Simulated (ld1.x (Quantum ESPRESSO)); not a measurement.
**A TM potential for tellurium, from input to tests**

Task: generate the file, and judge it by its errors in other configurations, its logarithmic derivatives, its ghosts and its cutoff.

The numbers are computed with ld1.x (Quantum ESPRESSO) 7.5 (LDA (PW92), scalar-relativistic, spin-unpolarised reference atom).

## Step 1: Settings

Typed settings, in words:

| Item | Value |
| --- | --- |
| element | tellurium (Te, Z = 52) |
| type | norm-conserving Troullier–Martins (Kleinman–Bylander form) |
| frozen core | [Kr] 4d10 |
| valence charge | 6 |
| reference configuration | 5s2 5p3 (charge +1) |
| partial waves | 5s (bound): rc 1.45 bohr; 5p (bound): rc 2.05 bohr; 5d channel at -0.2 Ry: rc 2.15 bohr |
| local potential | the d channel |
| core correction | Bessel-smoothed model core, default radius (core density twice the valence density) |

The outer shells as boxes (Hund's rule for the drawing; the calculation is spin-unpolarised):

```
[Kr] core
4d [↑↓][↑↓][↑↓][↑↓][↑↓]
5s [↑↓]
5p [↑ ][↑ ][↑ ]
```

An earlier all-electron run gives the scale for the radii.

All-electron outer shells of the reference configuration (LDA (PW92), scalar-relativistic, ld1.x):

| shell | level (eV) | outermost node (bohr) | outermost maximum (bohr) |
| --- | --- | --- | --- |
| 4d | -50.75 | 0.36 | 0.81 |
| 5s | -23.73 | 0.91 | 1.77 |
| 5p | -13.89 | 1.00 | 2.09 |
| 5d | -3.81 | 1.25 | 3.53 |

## Step 2: Generation

Te.in reads:

```
 &input
   title='Te', zed=52., rel=1, dft='PW', iswitch=3,
   config='[Kr] 4d10 5s2 5p3 5d-2',
   nld=3, rlderiv=2.35, eminld=-4.0, emaxld=5.0, deld=0.02
 /
 &inputp
   pseudotype=2, tm=.true., lloc=2,
   nlcc=.true., new_core_ps=.true.,
   file_pseudopw='Te.UPF', file_wfcaegen='ae.wfc', file_wfcncgen='nc.wfc', file_beta='beta', file_chi='chi'
 /
3
5S  1  0   2.00   0.00  1.45  1.45  0.0
5P  2  1   3.00   0.00  2.05  2.05  0.0
5D  3  2  -2.00  -0.20  2.15  2.15  0.0
 &test
   configts(1)='5s2 5p3'
 /
```

Command:

```
ld1.x < Te.in > Te.out
```

The output, Te.out (without the banner and most projector matrices):

```text
     Program LD1 v.7.5
     --------------------------- All-electron run ----------------------------

     Te
     scalar relativistic calculation

     atomic number is 52.00
     dft =PW   lsd =0 sic =0 latt =0  beta=0.20 tr2=1.0E-14
     Exchange-correlation= PW
                           (   1   4   0   0   0   0   0)
     mesh =1245 r(mesh) =  99.36066 a.u. xmin = -7.00 dx = 0.01250
     1 Ry =  13.60569312 eV, c = 137.03599908

     n l     nl                  e(Ry)          e(Ha)          e(eV)
     1 0     1S 1( 2.00)     -2322.7503     -1161.3752    -31602.6279
     2 0     2S 1( 2.00)      -356.8327      -178.4164     -4854.9563
     2 1     2P 1( 6.00)      -320.5789      -160.2895     -4361.6986
     3 0     3S 1( 2.00)       -71.5100       -35.7550      -972.9431
     3 1     3P 1( 6.00)       -59.7242       -29.8621      -812.5894
     4 0     4S 1( 2.00)       -12.7213        -6.3607      -173.0822
     4 1     4P 1( 6.00)        -9.0608        -4.5304      -123.2779
     3 2     3D 1(10.00)       -41.8517       -20.9258      -569.4209
     4 2     4D 1(10.00)        -3.7301        -1.8650       -50.7500
     5 0     5S 1( 2.00)        -1.7443        -0.8722       -23.7330
     5 1     5P 1( 3.00)        -1.0210        -0.5105       -13.8909

     final scf error:  9.1E-15 reached in  32 iterations

     Etot =  -13576.968285 Ry,   -6788.484143 Ha, -184724.064028 eV

     Ekin =   14221.963289 Ry,    7110.981644 Ha,  193499.668115 eV
     Encl =  -32821.246674 Ry,  -16410.623337 Ha, -446555.810160 eV
     Eh   =    5361.450140 Ry,    2680.725070 Ha,   72946.245301 eV
     Exc  =    -339.135040 Ry,    -169.567520 Ha,   -4614.167283 eV

     normalization and overlap integrals

     s(1S/1S) =  1.000000  <r> =   0.0278  <r2> =    0.0010  r(max) =   0.0181
     s(2S/2S) =  1.000000  <r> =   0.1200  <r2> =    0.0170  r(max) =   0.1014
     s(2P/2P) =  1.000000  <r> =   0.1048  <r2> =    0.0134  r(max) =   0.0810
     s(3S/3S) =  1.000000  <r> =   0.3226  <r2> =    0.1190  r(max) =   0.2934
     s(3P/3P) =  1.000000  <r> =   0.3206  <r2> =    0.1192  r(max) =   0.2861
     s(4S/4S) =  1.000000  <r> =   0.7646  <r2> =    0.6612  r(max) =   0.7038
     s(4P/4P) =  1.000000  <r> =   0.8212  <r2> =    0.7696  r(max) =   0.7399
     s(3D/3D) =  1.000000  <r> =   0.2970  <r2> =    0.1045  r(max) =   0.2372
     s(4D/4D) =  1.000000  <r> =   0.9716  <r2> =    1.1102  r(max) =   0.8076
     s(5S/5S) =  1.000000  <r> =   2.0240  <r2> =    4.6296  r(max) =   1.7749
     s(5P/5P) =  1.000000  <r> =   2.4725  <r2> =    6.9722  r(max) =   2.0881

     ------------------------ End of All-electron run ------------------------

     --------------------- Generating NC pseudopotential ---------------------

      Generating local pot.: lloc=2, matching radius rcloc =   2.1500

      Computing core charge for nlcc:

       r > 1.51 : true rho core
      Core charge pseudized with two Bessel functions
      Integrated core pseudo-charge :  15.70

      Wfc   5S  rcut= 1.453  Using Troullier-Martins method

      Wfc   5P  rcut= 2.062  Using Troullier-Martins method

     ------------------- End of pseudopotential generation -------------------

     [... the all-electron block is printed once more ...]


     Computing logarithmic derivative in   2.35144
     Computing logarithmic derivative in   2.35144
     Computing the partial wave expansion
     R is outside the sphere for l=    0 j= 0.00
     R is outside the sphere for l=    1 j= 0.00
       no projector for channel:   2

     ---------------------- Testing the pseudopotential ----------------------

     Te
     scalar relativistic calculation

     atomic number is 52.00   valence charge is  6.00
     dft =PW   lsd =0 sic =0 latt =0  beta=0.20 tr2=1.0E-14
     mesh =1245 r(mesh) =  99.36066 xmin = -7.00 dx = 0.01250

     n l     nl             e AE (Ry)        e PS (Ry)    De AE-PS (Ry)
     1 0     5S   1( 2.00)       -1.74434       -1.74433       -0.00001
     2 1     5P   1( 3.00)       -1.02096       -1.02097        0.00000

     eps = 2.3E-17  iter =  4

     Etot =  -13576.968285 Ry,   -6788.484143 Ha, -184724.064028 eV
     Etotps =   -44.947182 Ry,     -22.473591 Ha,    -611.537567 eV

     Ekin =       4.305240 Ry,       2.152620 Ha,      58.575769 eV
     Encl =     -24.516198 Ry,     -12.258099 Ha,    -333.559863 eV
     Ehrt =       9.799651 Ry,       4.899825 Ha,     133.331044 eV
     Ecxc =     -33.173616 Ry,     -16.586808 Ha,    -451.350034 eV
     (Ecc =     -29.156396 Ry,     -14.578198 Ha,    -396.692972 eV)
     Epseu=      -1.362259 Ry,      -0.681130 Ha,     -18.534482 eV

     ---------------------- End of pseudopotential test ----------------------
```

Wall time 1.5 s (1 thread of Neoverse-V2, shared host). This counts the later configuration tests of the new file too.

Partial waves on a coarse radial grid (AE all-electron, PS pseudo):

```
r (bohr)    5p AE   5p PS    5s AE   5s PS
   0.108  -0.0488  0.0027  -0.1265  0.0643
   0.215   0.2136  0.0106   0.2579  0.1221
   0.322   0.1099  0.0240   0.1389  0.1690
   0.430  -0.1273  0.0434  -0.1819  0.2029
   0.538  -0.2942  0.0690  -0.3845  0.2245
   0.645  -0.3407  0.1010  -0.4036  0.2391
   0.752  -0.2898  0.1400  -0.2882  0.2549
   0.860  -0.1780  0.1867  -0.1014  0.2809
   0.968  -0.0384  0.2406   0.1048  0.3259
   1.075   0.1049  0.3003   0.2971  0.3956
   1.182   0.2399  0.3648   0.4618  0.4902
   1.290   0.3606  0.4323   0.5940  0.5973
   1.398   0.4626  0.4989   0.6920  0.6920
   1.505   0.5445  0.5603   0.7580  0.7580
   1.612   0.6083  0.6139   0.7974  0.7974
   1.720   0.6560  0.6574   0.8148  0.8148
   1.828   0.6888  0.6890   0.8141  0.8141
   1.935   0.7086  0.7087   0.7996  0.7996
   2.042   0.7177  0.7177   0.7745  0.7745
   2.150   0.7177  0.7177   0.7416  0.7416
   2.258   0.7102  0.7102   0.7034  0.7034
   2.365   0.6968  0.6968   0.6623  0.6623
   2.472   0.6786  0.6786   0.6195  0.6195
   2.580   0.6567  0.6567   0.5757  0.5757
   2.688   0.6319  0.6319   0.5323  0.5323
   2.795   0.6053  0.6053   0.4904  0.4904
```

[end of part 1 of 2]
